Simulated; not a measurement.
**A free layer of MoSe2**

This session takes MoSe2 and sets out to apply electric fields across it.

Computed with an electronic-structure code (DFT PBE+D3(BJ), scalar-relativistic, plane waves, PAW, unless a step's input says otherwise).

4 further runs of the same task are left out: 2 that didn't finish, 2 set aside as unsound or not needed. Runs told in other sessions of the task aren't counted.

### Step 1. Starting point

The structure is trigonal, space group P-3m1 (No. 164). Conventional cell: a = 3.236 Å, b = 3.236 Å, c = 32.000 Å, α = 90.00°, β = 90.00°, γ = 120.00°. Mo (site symmetry -3m) is surrounded by 6 Se at 2.55 Å. Around Se (site symmetry 3m) lie 3 Mo at 2.55 Å.

Structure file:

```cif
data_structure
_symmetry_space_group_name_H-M 'P-3m1'
_symmetry_Int_Tables_number 164
_cell_length_a 3.2361
_cell_length_b 3.2361
_cell_length_c 32.0000
_cell_angle_alpha 90.000
_cell_angle_beta 90.000
_cell_angle_gamma 120.000
_cell_volume 290.21
loop_
_atom_site_label
_atom_site_type_symbol
_atom_site_symmetry_multiplicity
_atom_site_Wyckoff_symbol
_atom_site_fract_x
_atom_site_fract_y
_atom_site_fract_z
_atom_site_occupancy
Mo1 Mo 1 b 0.00000 0.00000 0.50000 1
Se1 Se 2 d 0.33333 0.66667 0.55420 1
```

The sheet was relaxed beforehand at this level: -15896.5634 eV a cell, work function 4.55 eV.

### Step 2. Electric field, +0.10 V/Å

The sheet is isolated along c: the input cuts the Coulomb interaction between periodic copies.

input.yaml

```yaml
crystal:
  lattice:
    - [3.2360749201, 0.0, 0.0]
    - [-1.6180374601, 2.8025230893, 0.0]
    - [0.0, 0.0, 32.0]
  atoms:
    - { symbol: Mo, position: [0.0, 0.0, 0.5] }
    - { symbol: Se, position: [0.3333333333, 0.6666666667, 0.5542047423] }
    - { symbol: Se, position: [0.6666666667, 0.3333333333, 0.4457952577] }
  periodic: [true, true, false]
basis:
  ecutwfc: 420
kpoints:
  mp_grid: { grid: [18, 18, 1] }
  band_path:
    path:
      - [0, 0, 0]
      - [0.5, 0, 0]
      - [0.3333333333333, 0.3333333333333, 0]
      - [0, 0, 0]
    npoints: 8
hamiltonian:
  xc: pbe
  dispersion: d3bj
scf:
  occupations: { method: gaussian, width: 0.1 }
output:
  forces: true
  stress: true
  eigenvalues: true
  write_density: true
  write_potential: true
  elf: true
  volumetric_format: npy
efield:
  axis: 3
  amplitude: 0.1
```

The run is started by

```sh
dft run input.yaml --threads 2 --pin off --max-ram 5120MiB --backend cpu --events-out ev --progress --plain --runs-dir out
```

Output:

```text
Warning: RAYON_NUM_THREADS=2 ignored (pool sized by the plan → 2); use --threads N
Engine: dft, aarch64-unknown-linux-gnu
Pseudopotentials: kind: paw
Pseudopotential: Mo, paw, valence charge 14, recommended cutoff 420 eV (normal), Mo.paw
Pseudopotential: Se, paw, valence charge 16, recommended cutoff 420 eV (normal), Se.paw
Functional definition: PBE
  parameter kappa = 0.804
  parameter beta = 0.06672455060314922
  exchange = pbe_x(kappa = kappa, mu = beta*pi^2/3)
  correlation = pbe_c(beta = beta)
Crystal: 3 atoms, lattice volume = 290.214 Å³
Basis set: ecut = 420 eV, 5807 PW (Γ), exchange–correlation on 48×48×432 points (8 copies of the dense FFT grid, shifted against one another)
Bands: 28, of which v1, the nominal top of the filled ones, is band 23 counted from 1 (22 counted from 0)
Symmetry: 6 space group operations
k-points: 37 of 324 (time reversal used)
Non-local potential: Mo, projectors of the file, l = 0: 3, l = 1: 2, l = 2: 2, l = 3: 1
Non-local potential: Se, projectors of the file, l = 0: 2, l = 1: 2, l = 2: 3, l = 3: 1
PAW form: soft (Blöchl's): semilocal exchange-correlation on the pseudo side does not see the compensation charge
PAW one-centre angular grid: Mo, 590 points (default); XC on 64 Gauss nodes
PAW one-centre angular grid: Se, 590 points (default); XC on 64 Gauss nodes
Initial density: superposition of atomic densities (neutral atoms: chi_scale 0, normalization atom, screened)
Initial wavefunctions: pseudopotential atomic-orbital guess
Functional: x = pbe(κ = 0.804, μ = 0.2195149727645171), c = pbe(β = 0.06672455060314922)
SCF iter   1: F=—  HF=-15897.539997 eV  |F-HF|=—  |Δ(HF+E_count)|=         —  Δρ=3.17e-2  dr2=4.55e0  ethr=3.10e-3  p=0.030 e·Å  V_vac-E_F(+/−)=5.66/4.53 eV  ⟨swp⟩=13.7  Hψ=7158  notcnv=0
efield: sawtooth ramp at fractional position 0.7812 (placed from the atoms, in the widest stretch of the axis that holds none; the zero of the levels goes with the place), width 0.4375; the density the first Hamiltonian is built on has a dipole p = 0.030 e·Å; `efield.dipole_correction` is off, so that where the cell repeats along the axis the dipole's images put a field D = 1.87e-2 V/Å through it; the planar-averaged density in the ramp window peaks in size at 4.0e-6 e/Å³
preconditioner: auto → LDOS  [metal: Δε(μ)=0.031 eV  Ē_g=8.871 eV  σ=0.100 eV  W_gap=0.17  n_scr=20 (ndim 8)  ℏωp=9.2 eV  f_vac=0.767  D(μ)=1.36/eV (n_scr^D=8)  β→1.0]
SCF iter   2: F=—  HF=-15896.969472 eV  |F-HF|=—  |Δ(HF+E_count)|=   5.71e-1  Δρ=2.31e-2  dr2=2.06e0  ethr=3.10e-3  p=0.029 e·Å  V_vac-E_F(+/−)=4.96/3.81 eV  ⟨swp⟩=3.8  Hψ=2856  notcnv=0  defer=17
SCF iter   3: F=—  HF=-15896.577248 eV  |F-HF|=—  |Δ(HF+E_count)|=   3.92e-1  Δρ=4.18e-3  dr2=9.05e-2  ethr=3.10e-3  p=0.029 e·Å  V_vac-E_F(+/−)=5.12/3.98 eV  ⟨swp⟩=3.2  Hψ=2392  notcnv=0  defer=19
SCF iter   4: F=—  HF=-15896.568974 eV  |F-HF|=—  |Δ(HF+E_count)|=   8.27e-3  Δρ=8.47e-4  dr2=2.83e-3  ethr=1.97e-4  p=0.029 e·Å  V_vac-E_F(+/−)=5.12/3.97 eV  ⟨swp⟩=2.7  Hψ=2042  notcnv=0  defer=17
SCF iter   5: F=—  HF=-15896.567876 eV  |F-HF|=—  |Δ(HF+E_count)|=   1.10e-3  Δρ=2.82e-4  dr2=1.10e-4  ethr=6.15e-6  p=0.029 e·Å  V_vac-E_F(+/−)=5.09/3.94 eV  ⟨swp⟩=4.6  Hψ=2632  notcnv=0  defer=17
SCF iter   6: F=—  HF=-15896.567995 eV  |F-HF|=—  |Δ(HF+E_count)|=   1.19e-4  Δρ=5.33e-5  dr2=7.14e-6  ethr=2.40e-7  p=0.029 e·Å  V_vac-E_F(+/−)=5.09/3.94 eV  ⟨swp⟩=3.2  Hψ=1878  notcnv=0  defer=17
SCF iter   7: F=—  HF=-15896.568009 eV  |F-HF|=—  |Δ(HF+E_count)|=   1.37e-5  Δρ=1.44e-5  dr2=6.68e-7  ethr=1.55e-8  p=0.029 e·Å  V_vac-E_F(+/−)=5.09/3.94 eV  ⟨swp⟩=3.0  Hψ=1953  notcnv=0  defer=17
SCF iter   8: F=—  HF=-15896.568009 eV  |F-HF|=—  |Δ(HF+E_count)|=   1.48e-7  Δρ=3.35e-6  dr2=4.76e-8  ethr=2.17e-10  p=0.029 e·Å  V_vac-E_F(+/−)=5.09/3.94 eV  ⟨swp⟩=25.5  Hψ=12685  notcnv=0
SCF iter   9: F=-15896.568009 eV  HF=-15896.568009 eV  |F-HF|=1.18e-9  |Δ(HF+E_count)|=   3.14e-8  Δρ=1.06e-6  dr2=8.57e-9  ethr=1.03e-10  p=0.029 e·Å  V_vac-E_F(+/−)=5.09/3.94 eV  ⟨swp⟩=14.4  Hψ=9395  notcnv=0
SCF 1 converged in 9 iterations: F = -15896.568009 eV  dr2 = 8.57e-9
NSCF: frozen V_eff on 25 k-points
efield: sawtooth ramp at fractional position 0.7812 (kept from the solve that this one continues, or follows in the run), width 0.4375; the density the first Hamiltonian is built on has a dipole p = 0.029 e·Å; `efield.dipole_correction` is off, so that where the cell repeats along the axis the dipole's images put a field D = 1.81e-2 V/Å through it; the planar-averaged density in the ramp window peaks in size at 2.1e-6 e/Å³
WARN: The input density's exchange-correlation potential varies sharply where the density is thin. Do not read a vacuum level from v_tot or v_xc, or from such a field of the output density. On a cell that repeats whose density bears no net charge and no dipole along the vacuum's axis use v_es (v_loc + v_h of the components); under efield.dipole_correction with no amplitude use v_es + v_field, which holds any external_charges[].barrier, or the levels of the report's work_function block, which leave it out; under a non-zero efield.amplitude the vacuum is tilted and has no level; on a cell that repeats and bears such a dipole with no correction it is tilted too, and efield.dipole_correction with no amplitude gives each side of its ramp a level where efield: is served; in a cell that repeats whose density bears a net charge (total_charge, or a fill off its count) it is curved and has none; of a slab under crystal.periodic whose density bears no net charge use v_es, which has a level on each side, short of where the two are joined; of another it falls or rises all the way out and has none; of a slab beside external_charges read slab_vacuum_level instead, which it has where they leave it neutral. The grid or the basis barely resolves most such structure, and the values can differ between equally converged runs; as a rule a tighter scf.convergence.dr2_threshold does not remove it. Where the density itself ripples (under the LDA too) a higher basis.ecutwfc lessens it. The files hold the spikes' plane waves up to the density's cutoff. Files: v_tot and the like, and their columns of v_z.tsv (output.write_potential); v_xc and the like, and their columns of v_comp_z.tsv (output.write_potential_components); where files of the output density stand in their place, no point of their own thin density is over the threshold below, and this is of outcome.potential() and, of a run that writes arrays (npy), the arrays of these names. Measured: with its Gaussian average of σ = 0.25 Å subtracted twice, the exchange-correlation potential is over 0.1 eV at 1 of the grid points where the equally averaged density (valence and model cores) is under 1e-3 e/Å³, and 0.102 eV at the most among them, at an averaged density of 1.6e-9 e/Å³. See output.write_potential in the manual, Limitations
SCF converged after 9 iterations
Free energy (F): -15896.568009 eV
Harris-Foulkes:  -15896.568009 eV  (|F-HF|=1.18e-9)
Internal energy: -15896.561638 eV  (E = F + TS)
E sigma→0 (E₀):  -15896.564823 eV
Entropy (-TS):   -0.006371 eV (-2.124 meV/atom)
Fermi energy:    -4.547097 eV
Dipole field:    D = 0.018094 V/Å  (p = 0.029020 e·Å, saw-weighted)
Work function:   not extracted (applied field tilts the vacuum); planar V_es + V_field profile in the machine report
Levels:          The Fermi level and band energies are counted from a zero that moves with the ramp; work functions are not
--- Per-component energies (eV) ---
  E_band       = -1612.612831
  E_kinetic    = 679.034815
  E_local      = -137254.058070  (includes V_loc(G=0)·N_el)
  E_nonlocal   = -1047.367168
  E_hartree    = 68071.446755
  E_xc         = -392.339766
  E_vxc        = -425.976613  (∫ρ·V_xc dr)
  E_paw        = -7024.504507  (= ΣΔE_a)
  E_vpaw       = 292.881538  (= ΣTr[D̂ρ^β])
  E_aug_tail   = -0.001147  (compensation charges beyond the density's cutoff)
  E_efield     = -0.002902  (sawtooth field / dipole correction)
  E_vefield    = -0.002902  (∫n·V_field dr)
  E_ewald      = 61072.290165
  E_disp       = -1.059814  (pairwise vdW)
  E_smearing   = -0.006371  (= −TS)
  E_closure    = -0.000000  (closes the sum)
  Σ components = -15896.568009   (vs F -15896.568009, Δ=0.00e0)
--- Forces (eV/Å), atoms counted from 1 ---
  atom   1  Mo    -0.00000000     0.00000000    -0.00109017
  atom   2  Se     0.00000000    -0.00000000     0.00076079
  atom   3  Se    -0.00000000     0.00000000     0.00032424
  max |Σ_I F_I| component: 5.14e-6 eV/Å
--- 2D stress c σ (N/m, compression-positive) ---
        0.001822       0.000000       0.000000
        0.000000       0.001822       0.000000
        0.000000       0.000000       0.000000
  P = ½ c Tr σ = 0.0018 N/m
--- Band table (eV; the first three rows and the last of 37) ---
  k-point 0: bands = ["-66.1323", "-52.7660", "-52.7660", "-52.7562", "-52.7562", "-52.7183", "-52.7183", "-52.7080", "-52.7080", "-52.6997", "-52.6892", "-40.2498", "-40.0992", "-40.0992", "-19.6248", "-18.7996", "-10.7933", "-7.6754", "-7.5257", "-7.5257", "-5.9425", "-5.2561", "-5.2561", "-3.8498", "-3.8498", "-1.1850", "-1.1850", "-0.8113"]
  k-point 1: bands = ["-66.1314", "-52.7660", "-52.7659", "-52.7562", "-52.7560", "-52.7183", "-52.7183", "-52.7080", "-52.7080", "-52.6996", "-52.6891", "-40.2478", "-40.1085", "-40.1013", "-19.5776", "-18.7740", "-10.7295", "-8.0358", "-7.4986", "-7.2278", "-5.9585", "-5.4096", "-5.3718", "-3.9618", "-3.7644", "-1.4549", "-1.2278", "-0.7316"]
  k-point 2: bands = ["-66.1289", "-52.7660", "-52.7654", "-52.7562", "-52.7556", "-52.7185", "-52.7184", "-52.7082", "-52.7080", "-52.6994", "-52.6889", "-40.2421", "-40.1354", "-40.1075", "-19.4386", "-18.6987", "-10.5433", "-8.4735", "-7.4314", "-7.0064", "-6.1817", "-5.7049", "-5.6192", "-4.1266", "-3.6051", "-2.0002", "-1.3227", "-0.5274"]
  k-point 36: bands = ["-66.0993", "-52.7632", "-52.7628", "-52.7533", "-52.7530", "-52.7199", "-52.7194", "-52.7096", "-52.7090", "-52.6968", "-52.6863", "-40.3103", "-40.3103", "-40.1754", "-17.4005", "-17.3872", "-9.9411", "-9.9407", "-9.9293", "-8.4402", "-8.2478", "-8.2283", "-4.2770", "-4.2726", "-3.5457", "-1.6039", "-1.6014", "1.3676"]
```

Run time: 29 s. Hardware: 2 threads of Arm Neoverse V2, shared host; peak memory 0.6 GiB.

bands.tsv at the labelled points (eV, zero at the Fermi level; the bands nearest the Fermi level):

```
point  band 20  band 21  band 22  band 23  band 24  band 25  band 26  band 27
    Γ    -2.98    -1.40    -0.71    -0.71     0.70     0.70     3.36     3.36
    M    -3.38    -2.71    -2.24    -1.02     1.17     1.54     3.21     3.79
    K    -3.89    -3.70    -3.68     0.27     0.27     1.00     2.94     2.95
    Γ    -2.98    -1.40    -0.71    -0.71     0.70     0.70     3.36     3.36
```

Density in a lattice plane of the grid's cell (edges 3.24 and 32.00 Å, at 0.000 of the third edge), which holds Mo.

Ten even steps from '0' (0.00 e/Å³) to '9' (6.29 e/Å³):
```
000000
000000
000000
000000
000000
000000
000000
000000
000000
970007
000000
000000
000000
000000
000000
000000
000000
000000
000000
000000
```
Columns run along the first of these edges and rows up along the second, over one cell in 6 and 20 even steps from the bottom left corner. Atoms in the plane (fractional): Mo at (0.00, 0.50).

ELF in the same plane.

Ten even steps from ' ' (0.00) to '@' (0.74):
```
            
            
            
            
            
            
            
    --**--  
::==@@@@@@==
--@@--==--@@
::==@@@@@@==
    --**--  
            
            
            
            
            
            
            
            
```
Columns run along the first of these edges and rows up along the second, over one cell in 6 and 20 even steps from the bottom left corner. Atoms in the plane (fractional): Mo at (0.00, 0.50).

Both are smooth fields of the valence electrons: close to the nuclei they are not physical.

Outside the cores ELF peaks at 0.89 beside Se, off the lines to its neighbours, 0.9 Å from Se; 0.77 in the shell around Se, 0.8 Å from Se.

### Step 3. The same system, input altered

input.yaml

```yaml
crystal:
  lattice:
    - [3.2360749201, 0.0, 0.0]
    - [-1.6180374601, 2.8025230893, 0.0]
    - [0.0, 0.0, 32.0]
  atoms:
    - { symbol: Mo, position: [0.0, 0.0, 0.5] }
    - { symbol: Se, position: [0.3333333333, 0.6666666667, 0.5542047423] }
    - { symbol: Se, position: [0.6666666667, 0.3333333333, 0.4457952577] }
  periodic: [true, true, false]
basis:
  ecutwfc: 420
kpoints:
  mp_grid: { grid: [18, 18, 1], kspacing: 0.3 }
hamiltonian:
  xc: pbe
  dispersion: d3bj
scf:
  occupations: { method: gaussian, width: 0.1 }
  max_iter: 75
output:
  forces: true
  eigenvalues: true
  stress: true
efield:
  axis: 3
  amplitude: 0.1
```

The run is started by

```sh
dft run input.yaml --threads 2 --pin off --max-ram 5120MiB --backend cpu --events-out ev --progress --plain --runs-dir out
```

Output:

```text
Error: invalid value for `kpoints.mp_grid.kspacing`: mutually exclusive with `grid` — set one or the other
```

Run time: 0.05 s. Hardware: 2 threads of Arm Neoverse V2, shared host; peak memory 0.077 GiB.

### Step 4. Diagnosis

The run ended at the input check. It says: «invalid value for `kpoints.mp_grid.kspacing`: mutually exclusive with `grid` — set one or the other»

The suspect setting: kpoints.mp_grid.kspacing is 0.3. No mesh follows from the k-point block as it stands.

Fix: delete kpoints.mp_grid.kspacing.

[end of part 1 of 4]
